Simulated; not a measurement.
# HfAl5N6: what a guessed cell relaxes into, part 2 of 4

The task: take a trial cell of HfAl5N6 to zero force and stress.

DFT PBE, scalar-relativistic, plane waves, PAW. Earlier steps stand in the parts before.

## Step 3: A loose first relaxation

The input, input.yaml:

```yaml
crystal:
  lattice:
    - [3.34959918, 0.0, 0.0]
    - [0.0, 3.34959918, 0.0]
    - [0.0, 0.0, 14.21114578]
  atoms:
    - { symbol: Hf, position: [0.0, 0.0, 0.0] }
    - { symbol: Al, position: [0.5, 0.5, 0.16666667] }
    - { symbol: Al, position: [0.0, 0.0, 0.33333333] }
    - { symbol: Al, position: [0.5, 0.5, 0.5] }
    - { symbol: Al, position: [0.0, 0.0, 0.66666667] }
    - { symbol: Al, position: [0.5, 0.5, 0.83333333] }
    - { symbol: "N", position: [0.0, 0.0, 0.16666667] }
    - { symbol: "N", position: [0.5, 0.5, 0.33333333] }
    - { symbol: "N", position: [0.0, 0.0, 0.5] }
    - { symbol: "N", position: [0.5, 0.5, 0.66666667] }
    - { symbol: "N", position: [0.0, 0.0, 0.83333333] }
    - { symbol: "N", position: [0.5, 0.5, 0.0] }
basis:
  ecutwfc: 420
kpoints:
  mp_grid: { grid: [6, 6, 2] }
hamiltonian:
  xc: pbe
scf:
  occupations: { method: gaussian, width: 0.1 }
  lower_state_search: "off"
output:
  forces: true
  stress: true
  eigenvalues: true
relax:
  adjacent_minimum: "off"
  f_tol: 0.04
  max_steps: 70
  cell: { stress_tol: 0.4 }
```

On the command line:

```bash
$ dft run input.yaml --threads 1 --pin off --max-ram 2560MiB --backend cpu --events-out ev --progress --plain --runs-dir out
```

Standard output:

```text
Warning: RAYON_NUM_THREADS=1 ignored (pool sized by the plan → 1); use --threads N
Engine: dft, x86_64-unknown-linux-gnu
Pseudopotentials: kind: paw
Pseudopotential: Hf, paw, valence charge 26, recommended cutoff 420 eV (normal), Hf.paw
Pseudopotential: Al, paw, valence charge 3, recommended cutoff 420 eV (normal), Al.paw
Pseudopotential: N, paw, valence charge 5, recommended cutoff 420 eV (normal), N.paw
Functional definition: PBE
  parameter kappa = 0.804
  parameter beta = 0.06672455060314922
  exchange = pbe_x(kappa = kappa, mu = beta*pi^2/3)
  correlation = pbe_c(beta = beta)
Crystal: 12 atoms, lattice volume = 159.446 Å³
Basis set: ecut = 420 eV, 3135 PW (Γ), exchange–correlation on 48×48×192 points (8 copies of the dense FFT grid, shifted against one another)
Bands: 48, of which v1, the nominal top of the filled ones, is band 36 counted from 1 (35 counted from 0)
Symmetry: 16 space group operations
Space group: P4/mmm (ITA 123), of the structure as read, at distance tolerance 5.4e-5 Å
k-points: 20 of 72
Non-local potential: Hf, projectors of the file, l = 0: 3, l = 1: 2, l = 2: 2, l = 3: 3
Non-local potential: Al, projectors of the file, l = 0: 2, l = 1: 2, l = 2: 1
Non-local potential: N, projectors of the file, l = 0: 2, l = 1: 2, l = 2: 1
PAW form: soft (Blöchl's): semilocal exchange-correlation on the pseudo side does not see the compensation charge
PAW one-centre angular grid: Hf, 590 points (default); XC on 64 Gauss nodes
PAW one-centre angular grid: Al, 110 points (default); XC on 64 Gauss nodes
PAW one-centre angular grid: N, 110 points (default); XC on 64 Gauss nodes
Initial density: superposition of atomic densities (neutral atoms: chi_scale 0, normalization atom), corrected by the library's trained network
Initial wavefunctions: pseudopotential atomic-orbital guess
Functional: x = pbe(κ = 0.804, μ = 0.2195149727645171), c = pbe(β = 0.06672455060314922)
SCF iter   1: F=—  HF=-20717.854255 eV  |F-HF|=—  |Δ(HF+E_count)|=         —  Δρ=6.67e-3  dr2=4.45e-1  ethr=1.77e-3  ⟨swp⟩=8.9  Hψ=4082  notcnv=0  defer=5
preconditioner: auto → Kerker (q_TF=auto, 2.384 Å⁻¹)  [metal: Δε(μ)=0.048 eV  Ē_g=11.145 eV  σ=0.100 eV  W_gap=0.26  n_scr=38 (ndim 8)  ℏωp=23.3 eV  f_vac=0.000  D(μ)=2.24/eV (n_scr^D=6)]
SCF iter   2: F=—  HF=-20717.822987 eV  |F-HF|=—  |Δ(HF+E_count)|=   3.13e-2  Δρ=2.74e-3  dr2=6.98e-2  ethr=6.27e-4  ⟨swp⟩=1.0  Hψ=1120  notcnv=0  defer=8
SCF iter   3: F=—  HF=-20717.817443 eV  |F-HF|=—  |Δ(HF+E_count)|=   5.54e-3  Δρ=1.63e-3  dr2=1.58e-2  ethr=9.83e-5  ⟨swp⟩=1.0  Hψ=869  notcnv=0  defer=8
SCF iter   4: F=—  HF=-20717.816037 eV  |F-HF|=—  |Δ(HF+E_count)|=   1.41e-3  Δρ=7.50e-4  dr2=5.35e-3  ethr=2.22e-5  ⟨swp⟩=2.0  Hψ=1033  notcnv=0  defer=8
SCF iter   5: F=—  HF=-20717.815198 eV  |F-HF|=—  |Δ(HF+E_count)|=   8.39e-4  Δρ=3.88e-4  dr2=2.74e-3  ethr=7.53e-6  ⟨swp⟩=2.0  Hψ=1015  notcnv=0  defer=8
SCF iter   6: F=—  HF=-20717.814795 eV  |F-HF|=—  |Δ(HF+E_count)|=   4.03e-4  Δρ=2.06e-4  dr2=4.72e-4  ethr=3.86e-6  ⟨swp⟩=1.6  Hψ=992  notcnv=0  defer=8
SCF iter   7: F=—  HF=-20717.814730 eV  |F-HF|=—  |Δ(HF+E_count)|=   6.48e-5  Δρ=1.57e-4  dr2=2.49e-4  ethr=6.64e-7  ⟨swp⟩=2.2  Hψ=1326  notcnv=0  defer=8
SCF iter   8: F=—  HF=-20717.814712 eV  |F-HF|=—  |Δ(HF+E_count)|=   1.79e-5  Δρ=3.04e-5  dr2=1.85e-5  ethr=3.51e-7  ⟨swp⟩=1.0  Hψ=869  notcnv=0  defer=8
SCF iter   9: F=—  HF=-20717.814885 eV  |F-HF|=—  |Δ(HF+E_count)|=   1.73e-4  Δρ=1.68e-5  dr2=1.70e-6  ethr=2.60e-8  ⟨swp⟩=2.3  Hψ=1466  notcnv=0  defer=15
SCF iter  10: F=—  HF=-20717.814885 eV  |F-HF|=—  |Δ(HF+E_count)|=   3.62e-7  Δρ=6.75e-6  dr2=2.30e-7  ethr=2.39e-9  ⟨swp⟩=2.0  Hψ=1378  notcnv=0  defer=15
SCF iter  11: F=-20717.814885 eV  HF=-20717.814885 eV  |F-HF|=3.95e-8  |Δ(HF+E_count)|=   5.01e-8  Δρ=2.97e-6  dr2=3.68e-8  ethr=1.41e-10  ⟨swp⟩=12.4  Hψ=3972  notcnv=0
SCF 1 converged in 11 iterations: F = -20717.814885 eV  dr2 = 3.68e-8
relax step   1: F+E_penalty+E_count = -20717.81488467 eV  Δ(F+E_penalty+E_count) = +0.000e0 eV  max|allowed force component| = 1.066e0 eV/Å  Δτ_max = 0.0000 Å  P = -38.414 GPa  Ω = 159.446 Å³  (11 SCF iters, dr2 threshold 1.00e-7 eV, accepted)
Crystal: 12 atoms, lattice volume = 137.291 Å³
Basis set: ecut = 420 eV, 2693 PW (Γ), exchange–correlation on 48×48×192 points (8 copies of the dense FFT grid, shifted against one another)
Initial density: handed on by an earlier stage of this run
Initial wavefunctions: those handed on with the density
SCF iter   1: F=—  HF=-20723.924549 eV  |F-HF|=—  |Δ(HF+E_count)|=         —  Δρ=2.32e-2  dr2=6.69e0  ethr=3.10e-3  ⟨swp⟩=9.3  Hψ=3809  notcnv=0  defer=11
preconditioner: auto → Kerker (q_TF=auto, 2.444 Å⁻¹)  [metal: Δε(μ)=0.068 eV  Ē_g=12.353 eV  σ=0.100 eV  W_gap=0.34  n_scr=38 (ndim 8)  ℏωp=25.2 eV  f_vac=0.000  D(μ)=2.70/eV (n_scr^D=8)]
SCF iter   2: F=—  HF=-20723.474183 eV  |F-HF|=—  |Δ(HF+E_count)|=   4.50e-1  Δρ=1.29e-2  dr2=4.44e0  ethr=3.10e-3  ⟨swp⟩=2.0  Hψ=1222  notcnv=0  defer=81
SCF iter   3: F=—  HF=-20723.090677 eV  |F-HF|=—  |Δ(HF+E_count)|=   3.84e-1  Δρ=8.87e-3  dr2=1.68e0  ethr=3.10e-3  ⟨swp⟩=2.5  Hψ=1751  notcnv=0  defer=80
SCF iter   4: F=—  HF=-20722.890226 eV  |F-HF|=—  |Δ(HF+E_count)|=   2.00e-1  Δρ=6.50e-3  dr2=5.14e-1  ethr=2.37e-3  ⟨swp⟩=2.2  Hψ=1770  notcnv=0  defer=104
SCF iter   5: F=—  HF=-20722.832872 eV  |F-HF|=—  |Δ(HF+E_count)|=   5.74e-2  Δρ=3.92e-3  dr2=1.60e-1  ethr=7.23e-4  ⟨swp⟩=2.0  Hψ=1493  notcnv=0  defer=106
SCF iter   6: F=—  HF=-20722.805856 eV  |F-HF|=—  |Δ(HF+E_count)|=   2.70e-2  Δρ=2.38e-3  dr2=7.55e-2  ethr=2.25e-4  ⟨swp⟩=2.1  Hψ=1492  notcnv=0  defer=100
SCF iter   7: F=—  HF=-20722.804563 eV  |F-HF|=—  |Δ(HF+E_count)|=   1.29e-3  Δρ=2.58e-3  dr2=6.01e-2  ethr=1.06e-4  ⟨swp⟩=2.1  Hψ=1128  notcnv=0  defer=94
SCF iter   8: F=—  HF=-20722.799416 eV  |F-HF|=—  |Δ(HF+E_count)|=   5.15e-3  Δρ=8.06e-4  dr2=4.58e-3  ethr=8.46e-5  ⟨swp⟩=1.1  Hψ=1072  notcnv=0  defer=94
SCF iter   9: F=—  HF=-20722.798753 eV  |F-HF|=—  |Δ(HF+E_count)|=   6.63e-4  Δρ=2.33e-4  dr2=4.88e-4  ethr=6.45e-6  ⟨swp⟩=1.6  Hψ=916  notcnv=0  defer=94
SCF iter  10: F=—  HF=-20722.798868 eV  |F-HF|=—  |Δ(HF+E_count)|=   1.14e-4  Δρ=1.87e-4  dr2=4.31e-4  ethr=6.87e-7  ⟨swp⟩=2.0  Hψ=1126  notcnv=0  defer=94
SCF iter  11: F=—  HF=-20722.798833 eV  |F-HF|=—  |Δ(HF+E_count)|=   3.51e-5  Δρ=1.38e-4  dr2=1.66e-4  ethr=6.06e-7  ⟨swp⟩=1.0  Hψ=871  notcnv=0  defer=94
SCF iter  12: F=—  HF=-20722.798816 eV  |F-HF|=—  |Δ(HF+E_count)|=   1.64e-5  Δρ=2.53e-5  dr2=4.77e-6  ethr=2.34e-7  ⟨swp⟩=1.1  Hψ=870  notcnv=0  defer=94
SCF iter  13: F=-20722.798816 eV  HF=-20722.798816 eV  |F-HF|=1.87e-7  |Δ(HF+E_count)|=   4.03e-7  Δρ=1.23e-5  dr2=2.22e-7  ethr=1.69e-9  ⟨swp⟩=12.4  Hψ=5001  notcnv=0
SCF 2 converged in 13 iterations: F = -20722.798816 eV  dr2 = 2.22e-7
relax step   2: F+E_penalty+E_count = -20722.79881551 eV  Δ(F+E_penalty+E_count) = -4.984e0 eV  max|allowed force component| = 1.077e0 eV/Å  Δτ_max = 0.0392 Å  P = -30.231 GPa  Ω = 137.291 Å³  energy of the carried Pulay correction = +5.218e-2 eV  (13 SCF iters, dr2 threshold 1.20e-6 eV, accepted)
Crystal: 12 atoms, lattice volume = 117.141 Å³
Basis set: ecut = 420 eV, 2267 PW (Γ), exchange–correlation on 48×48×192 points (8 copies of the dense FFT grid, shifted against one another)
SCF iter   1: F=—  HF=-20726.919820 eV  |F-HF|=—  |Δ(HF+E_count)|=         —  Δρ=2.65e-2  dr2=4.67e0  ethr=3.10e-3  ⟨swp⟩=8.8  Hψ=3870  notcnv=0  defer=13
preconditioner: auto → Kerker (q_TF=auto, 2.510 Å⁻¹)  [metal: Δε(μ)=0.029 eV  Ē_g=13.583 eV  σ=0.100 eV  W_gap=0.16  n_scr=30 (ndim 8)  ℏωp=27.2 eV  f_vac=0.000  D(μ)=3.38/eV (n_scr^D=20)]
SCF iter   2: F=—  HF=-20726.530211 eV  |F-HF|=—  |Δ(HF+E_count)|=   3.90e-1  Δρ=1.34e-2  dr2=3.26e0  ethr=3.10e-3  ⟨swp⟩=2.1  Hψ=1237  notcnv=0  defer=86
SCF iter   3: F=—  HF=-20726.212219 eV  |F-HF|=—  |Δ(HF+E_count)|=   3.18e-1  Δρ=7.82e-3  dr2=1.49e0  ethr=3.10e-3  ⟨swp⟩=2.2  Hψ=1106  notcnv=0  defer=86
SCF iter   4: F=—  HF=-20726.094177 eV  |F-HF|=—  |Δ(HF+E_count)|=   1.18e-1  Δρ=7.61e-3  dr2=5.65e-1  ethr=2.10e-3  ⟨swp⟩=2.5  Hψ=1782  notcnv=0  defer=109
SCF iter   5: F=—  HF=-20726.001413 eV  |F-HF|=—  |Δ(HF+E_count)|=   9.28e-2  Δρ=4.57e-3  dr2=2.88e-1  ethr=7.96e-4  ⟨swp⟩=2.0  Hψ=1565  notcnv=0  defer=105
SCF iter   6: F=—  HF=-20725.942459 eV  |F-HF|=—  |Δ(HF+E_count)|=   5.90e-2  Δρ=2.64e-3  dr2=3.97e-2  ethr=4.06e-4  ⟨swp⟩=2.8  Hψ=1236  notcnv=0  defer=99
SCF iter   7: F=—  HF=-20725.936822 eV  |F-HF|=—  |Δ(HF+E_count)|=   5.64e-3  Δρ=8.88e-4  dr2=7.43e-3  ethr=5.59e-5  ⟨swp⟩=2.0  Hψ=1364  notcnv=0  defer=99
SCF iter   8: F=—  HF=-20725.934076 eV  |F-HF|=—  |Δ(HF+E_count)|=   2.75e-3  Δρ=3.51e-4  dr2=6.46e-4  ethr=1.05e-5  ⟨swp⟩=2.0  Hψ=1356  notcnv=0  defer=99
SCF iter   9: F=—  HF=-20725.934006 eV  |F-HF|=—  |Δ(HF+E_count)|=   7.01e-5  Δρ=1.64e-4  dr2=1.20e-4  ethr=9.10e-7  ⟨swp⟩=2.0  Hψ=1557  notcnv=0  defer=101
SCF iter  10: F=—  HF=-20725.933963 eV  |F-HF|=—  |Δ(HF+E_count)|=   4.35e-5  Δρ=5.98e-5  dr2=9.51e-6  ethr=1.69e-7  ⟨swp⟩=2.0  Hψ=1370  notcnv=0  defer=101
SCF iter  11: F=—  HF=-20725.933960 eV  |F-HF|=—  |Δ(HF+E_count)|=   2.60e-6  Δρ=2.46e-5  dr2=1.75e-6  ethr=1.34e-8  ⟨swp⟩=2.0  Hψ=1567  notcnv=0  defer=101
SCF iter  12: F=-20725.933959 eV  HF=-20725.933960 eV  |F-HF|=1.89e-7  |Δ(HF+E_count)|=   6.03e-7  Δρ=8.75e-6  dr2=1.88e-7  ethr=1.69e-9  ⟨swp⟩=14.8  Hψ=5441  notcnv=0
SCF 3 converged in 12 iterations: F = -20725.933959 eV  dr2 = 1.88e-7
relax step   3: F+E_penalty+E_count = -20725.93395945 eV  Δ(F+E_penalty+E_count) = -3.135e0 eV  max|allowed force component| = 1.335e0 eV/Å  Δτ_max = 0.0938 Å  P = -11.123 GPa  Ω = 117.141 Å³  energy of the carried Pulay correction = +1.069e-1 eV  (12 SCF iters, dr2 threshold 1.20e-6 eV, accepted)
[... 14 lines left out ...]
relax step   4: F+E_penalty+E_count = -20726.20525136 eV  Δ(F+E_penalty+E_count) = -2.713e-1 eV  max|allowed force component| = 1.168e0 eV/Å  Δτ_max = 0.1957 Å  P = +12.698 GPa  Ω = 106.212 Å³  energy of the carried Pulay correction = +1.401e-1 eV  (8 SCF iters, dr2 threshold 1.20e-6 eV, accepted)
[... 13 lines left out ...]
relax step   5: F+E_penalty+E_count = -20726.45100472 eV  Δ(F+E_penalty+E_count) = -2.458e-1 eV  max|allowed force component| = 4.171e-1 eV/Å  Δτ_max = 0.0604 Å  P = -1.516 GPa  Ω = 111.900 Å³  energy of the carried Pulay correction = +1.225e-1 eV  (7 SCF iters, dr2 threshold 1.20e-6 eV, accepted)
[... 12 lines left out ...]
relax step   6: F+E_penalty+E_count = -20726.46819834 eV  Δ(F+E_penalty+E_count) = -1.719e-2 eV  max|allowed force component| = 5.591e-2 eV/Å  Δτ_max = 0.0194 Å  P = +0.034 GPa  Ω = 111.160 Å³  energy of the carried Pulay correction = +1.248e-1 eV  (6 SCF iters, dr2 threshold 1.20e-6 eV, accepted)
[... 8 lines left out ...]
relax step   7: F+E_penalty+E_count = -20726.46830455 eV  Δ(F+E_penalty+E_count) = -1.062e-4 eV  max|allowed force component| = 1.639e-2 eV/Å  Δτ_max = 0.0036 Å  P = +0.011 GPa  Ω = 111.180 Å³  energy of the carried Pulay correction = +1.247e-1 eV  (4 SCF iters, dr2 threshold 1.95e-7 eV, accepted)
[... 11 lines left out ...]
relax step   8: F+E_penalty+E_count = -20726.43842699 eV  Δ(F+E_penalty+E_count) = +2.988e-2 eV  max|allowed force component| = 1.638e-2 eV/Å  Δτ_max = 0.0000 Å  P = -0.478 GPa  Ω = 111.180 Å³  stress off target by 4.91e-1 GPa  SCF on the basis re-selected at this cell (its energy is not comparable with the rows above)  (6 SCF iters)
[... 9 lines left out ...]
relax step   9: F+E_penalty+E_count = -20726.43949397 eV  Δ(F+E_penalty+E_count) = -1.067e-3 eV  max|allowed force component| = 4.586e-3 eV/Å  Δτ_max = 0.0012 Å  P = +0.006 GPa  Ω = 110.958 Å³  energy of the carried Pulay correction = +7.310e-4 eV  (4 SCF iters, dr2 threshold 6.03e-7 eV, accepted)
iter 1 solved again at ethr=9.19e-8 eV; its pass at ethr=3.10e-3 eV (dr2=6.52e-5 eV) is discarded
SCF iter   1: F=—  HF=-20726.438648 eV  |F-HF|=—  |Δ(HF+E_count)|=         —  Δρ=2.80e-5  dr2=5.48e-7  ethr=9.19e-8  ⟨swp⟩=3.4  Hψ=7107  notcnv=0
preconditioner: auto → Resta (q_TF=auto, 2.533 Å⁻¹)  ε∞=5.1  [insulator: Δε(μ)=0.490 eV  Ē_g=13.748 eV  σ=0.100 eV  W_gap=0.66  n_scr=30 (ndim 8)  ℏωp=28.0 eV  f_vac=0.000  D(μ)=1.09/eV (n_scr^D=4)  ε∞_Penn≈5.1]
SCF iter   2: F=—  HF=-20726.438638 eV  |F-HF|=—  |Δ(HF+E_count)|=   1.04e-5  Δρ=1.48e-5  dr2=1.97e-7  ethr=7.72e-10  ⟨swp⟩=2.1  Hψ=1676  notcnv=0
SCF iter   3: F=—  HF=-20726.438638 eV  |F-HF|=—  |Δ(HF+E_count)|=  5.35e-10  Δρ=7.85e-6  dr2=5.10e-8  ethr=2.78e-10  ⟨swp⟩=2.0  Hψ=1674  notcnv=0
SCF iter   4: F=—  HF=-20726.438638 eV  |F-HF|=—  |Δ(HF+E_count)|=  6.98e-10  Δρ=4.09e-6  dr2=1.47e-8  ethr=7.19e-11  ⟨swp⟩=2.4  Hψ=1553  notcnv=0
SCF iter   5: F=-20726.438638 eV  HF=-20726.438638 eV  |F-HF|=5.93e-10  |Δ(HF+E_count)|=   2.48e-9  Δρ=9.84e-7  dr2=1.15e-9  ethr=1.08e-11  ⟨swp⟩=7.8  Hψ=3846  notcnv=0
SCF 10 converged in 5 iterations: F = -20726.438638 eV  dr2 = 1.15e-9
relax step  10: F+E_penalty+E_count = -20726.43863765 eV  Δ(F+E_penalty+E_count) = +8.563e-4 eV  max|allowed force component| = 4.726e-3 eV/Å  Δτ_max = 0.0000 Å  P = -0.001 GPa  Ω = 110.958 Å³  stress off target by 4.75e-2 GPa  SCF on the basis re-selected at this cell (its energy is not comparable with the rows above)  (5 SCF iters)
basis re-selected at this cell: Δ(F+E_penalty+E_count) = +8.563e-4 eV, ΔP = -0.007 GPa vs the last step (what re-selecting the basis moved, of the pressure what is left beyond the Pulay correction that the steps carried, after the strain that the cell walked since its last selection, with what the two solves' SCF thresholds leave and, on support functions, any second-order correction that the steps lacked; it is no measure of the basis error at this ecutwfc). This SCF's stress stands 4.75e-2 GPa from its target on what of the cell is left free (relax.cell.stress_tol is 4.00e-1 GPa) and its largest allowed force component is 4.73e-3 eV/Å (relax.f_tol is 4.00e-2 eV/Å): within both
SCF converged after 5 iterations
Free energy (F): -20726.438638 eV
Harris-Foulkes:  -20726.438638 eV  (|F-HF|=5.93e-10)
Internal energy: -20726.433168 eV  (E = F + TS)
E sigma→0 (E₀):  -20726.435903 eV
Entropy (-TS):   -0.005470 eV (-0.456 meV/atom)
Fermi energy:    15.356861 eV
--- Per-component energies (eV) ---
  E_band       = 186.815328
  E_kinetic    = 1363.476863
  E_local      = -13061.638670  (includes V_loc(G=0)·N_el)
  E_nonlocal   = -927.870339
  E_hartree    = 6208.828211
  E_xc         = -875.051733
  E_vxc        = -891.112032  (∫ρ·V_xc dr)
  E_paw        = -10029.289637  (= ΣΔE_a)
  E_vpaw       = 1286.301001  (= ΣTr[D̂ρ^β])
  E_aug_tail   = 0.000574  (compensation charges beyond the density's cutoff)
  E_ewald      = -3404.888436
  E_smearing   = -0.005470  (= −TS)
  E_closure    = 0.000000  (closes the sum)
  Σ components = -20726.438638   (vs F -20726.438638, Δ=0.00e0)
--- Forces (eV/Å), atoms counted from 1 ---
  atom   1  Hf     0.00000000     0.00000000     0.00000000
  atom   2  Al     0.00000000     0.00000000    -0.00028693
  atom   3  Al     0.00000000     0.00000000     0.00325640
  atom   4  Al    -0.00000000    -0.00000000     0.00000000
  atom   5  Al     0.00000000     0.00000000    -0.00325640
  atom   6  Al     0.00000000     0.00000000     0.00028693
  atom   7  N      0.00000000     0.00000000    -0.00472593
  atom   8  N      0.00000000     0.00000000     0.00050239
  atom   9  N     -0.00000000    -0.00000000     0.00000000
  atom  10  N     -0.00000000     0.00000000    -0.00050239
  atom  11  N      0.00000000     0.00000000     0.00472593
  atom  12  N     -0.00000000     0.00000000     0.00000000
  max |Σ_I F_I| component: 8.67e-19 eV/Å
--- Stress (GPa, compression-positive) ---
       -0.025621       0.000000       0.000000
        0.000000      -0.025621       0.000000
        0.000000       0.000000       0.047485
  P = ⅓ Tr σ = -0.0013 GPa (-0.013 kbar)
--- Band table (eV; the first three rows and the last of 20) ---
  k-point 0: bands = ["-46.8928", "-15.9278", "-15.4303", "-15.4303", "-4.1478", "-3.4730", "-2.9941", "-1.8809", "-1.3849", "-0.4694", "3.2071", "3.2121", "3.2121", "3.2734", "3.3258", "3.3298", "3.3298", "6.3214", "7.1885", "7.8548", "9.9109", "9.9109", "9.9602", "10.2341", "10.2511", "10.2511", "10.9440", "10.9440", "11.7110", "11.7110", "12.2923", "12.3150", "12.3150", "12.4896", "12.7101", "12.7101", "16.2025", "17.0054", "17.9464", "18.0079", "18.2429", "18.2429", "18.6257", "18.6305", "19.0399", "19.3061", "20.2112", "20.5110"]
  k-point 1: bands = ["-46.8928", "-15.9278", "-15.4303", "-15.4303", "-4.0957", "-3.6770", "-2.5209", "-2.3605", "-1.2148", "-0.4769", "3.2078", "3.2121", "3.2121", "3.2734", "3.3258", "3.3298", "3.3298", "6.2484", "7.1283", "8.4586", "8.8468", "9.8909", "9.8909", "10.3102", "10.3102", "10.8743", "10.8743", "11.4949", "11.6020", "11.7182", "11.7182", "12.4787", "12.4787", "12.4896", "12.5680", "12.5680", "16.5424", "16.9508", "17.8018", "17.9420", "18.2039", "18.2505", "18.2505", "18.8647", "19.1536", "19.3061", "19.7836", "20.9545"]
  k-point 2: bands = ["-46.8795", "-15.8977", "-15.7229", "-15.3924", "-3.8082", "-3.1619", "-2.6267", "-1.4562", "-1.2112", "-0.4168", "3.2196", "3.2293", "3.2391", "3.2816", "3.3072", "3.3210", "3.3344", "6.5397", "6.9525", "7.0616", "8.4139", "8.8742", "9.1007", "9.9460", "10.1259", "10.1377", "10.4409", "10.8796", "10.9558", "11.3951", "11.6332", "11.7328", "11.7558", "11.9674", "12.4886", "14.4124", "17.0777", "17.5966", "17.7430", "18.4361", "18.7291", "18.9010", "19.3213", "19.7161", "20.4042", "20.7340", "21.2611", "21.3140"]
  k-point 19: bands = ["-46.7871", "-16.2180", "-16.2180", "-15.7070", "-1.6453", "-0.5131", "-0.5113", "-0.4912", "-0.4128", "-0.2365", "3.2236", "3.2314", "3.2314", "3.3092", "3.3348", "3.3348", "3.3457", "5.8091", "5.8091", "6.4089", "6.4089", "7.2019", "7.2019", "8.5852", "8.5852", "8.6551", "8.7876", "9.4221", "9.5369", "9.7142", "9.7915", "9.7915", "10.3365", "11.4248", "11.4248", "14.5854", "14.5854", "16.1492", "17.1498", "17.8912", "18.9142", "18.9142", "18.9395", "19.4734", "21.9814", "21.9814", "22.1024", "22.3245"]
--- Relaxed structure (8 steps of the walk, 8 accepted, 2 SCFs on fresh bases) ---
  F+E_penalty+E_count = -20726.43863765 eV   max|allowed force component| = 4.726e-3 eV/Å   (the final SCF, on the basis selected at the relaxed cell)
  cell:  # Å, volume = 110.9584 Å³
    - [2.977009436422013, 2.3421730119673696e-34, 0.0]
    - [2.3421730119673696e-34, 2.977009436422013, 0.0]
    - [0.0, 0.0, 12.51986379510713]
  atoms:
    - { symbol: Hf, position: [-1.3114003856553305e-34, 7.502540018767083e-35, -4.895427890062303e-20] }
    - { symbol: Al, position: [0.49999999999999994, 0.49999999999999994, 0.18179023316783102] }
    - { symbol: Al, position: [-1.108138355958909e-34, -3.1350267011188395e-36, 0.3415428611981139] }
    - { symbol: Al, position: [0.49999999999999994, 0.49999999999999994, 0.49999999999999994] }
    - { symbol: Al, position: [-6.724164359466907e-35, -1.7509358082965213e-35, 0.6584571388018858] }
    - { symbol: Al, position: [0.49999999999999994, 0.49999999999999994, 0.8182097668321688] }
    - { symbol: N, position: [-1.7426303271107218e-34, -4.398395670226434e-37, 0.18324775171554822] }
    - { symbol: N, position: [0.49999999999999994, 0.49999999999999994, 0.3411487616594719] }
    - { symbol: N, position: [1.8060327327826026e-34, 7.645721835265944e-36, 0.49999999999999994] }
    - { symbol: N, position: [0.49999999999999994, 0.49999999999999994, 0.6588512383405281] }
    - { symbol: N, position: [-1.6168549275195662e-34, 6.747326123900546e-36, 0.8167522482844517] }
    - { symbol: N, position: [0.49999999999999994, 0.49999999999999994, -4.895427890062303e-20] }
```

Run time: 3.5 min. Hardware: 1 thread of Intel Xeon at 2.50GHz (Skylake/Cascade Lake), shared host; peak memory 0.5 GiB.

Step by step:

```csv
step,energy from step 1 (eV/cell),largest force component (eV/Å),pressure (GPa),volume (Å³)
1,0.0000,1.0660,-38.41,159.45
2,-4.9839,1.0774,-30.23,137.29
3,-8.1191,1.3351,-11.12,117.14
4,-8.3904,1.1682,12.70,106.21
5,-8.6361,0.4171,-1.52,111.90
6,-8.6533,0.0559,0.03,111.16
7,-8.6534,0.0164,0.01,111.18
8,-8.6235,0.0164,-0.48,111.18
9,-8.6246,0.0046,0.01,110.96
10,-8.6238,0.0047,0.00,110.96
```

Step 1 is the start. Steps 8, 10 each repeat the geometry before them on a plane-wave basis chosen anew, so the energy can jump there without any move.

|  | before | after | change |
| --- | --- | --- | --- |
| a (Å) | 3.350 | 2.977 | -11.1 % |
| b (Å) | 3.350 | 2.977 | -11.1 % |
| c (Å) | 14.211 | 12.520 | -11.9 % |
| volume (Å³/atom) | 13.29 | 9.25 | -30.4 % |
| shortest distance (Å) | 2.369 | 1.982 | -16.3 % |
| space group (0.01 Å) | P4/mmm | P4/mmm | same |

Forces and stress were held to the start's 16 operations: a distortion of lower symmetry was not tested.

[end of part 2 of 4]
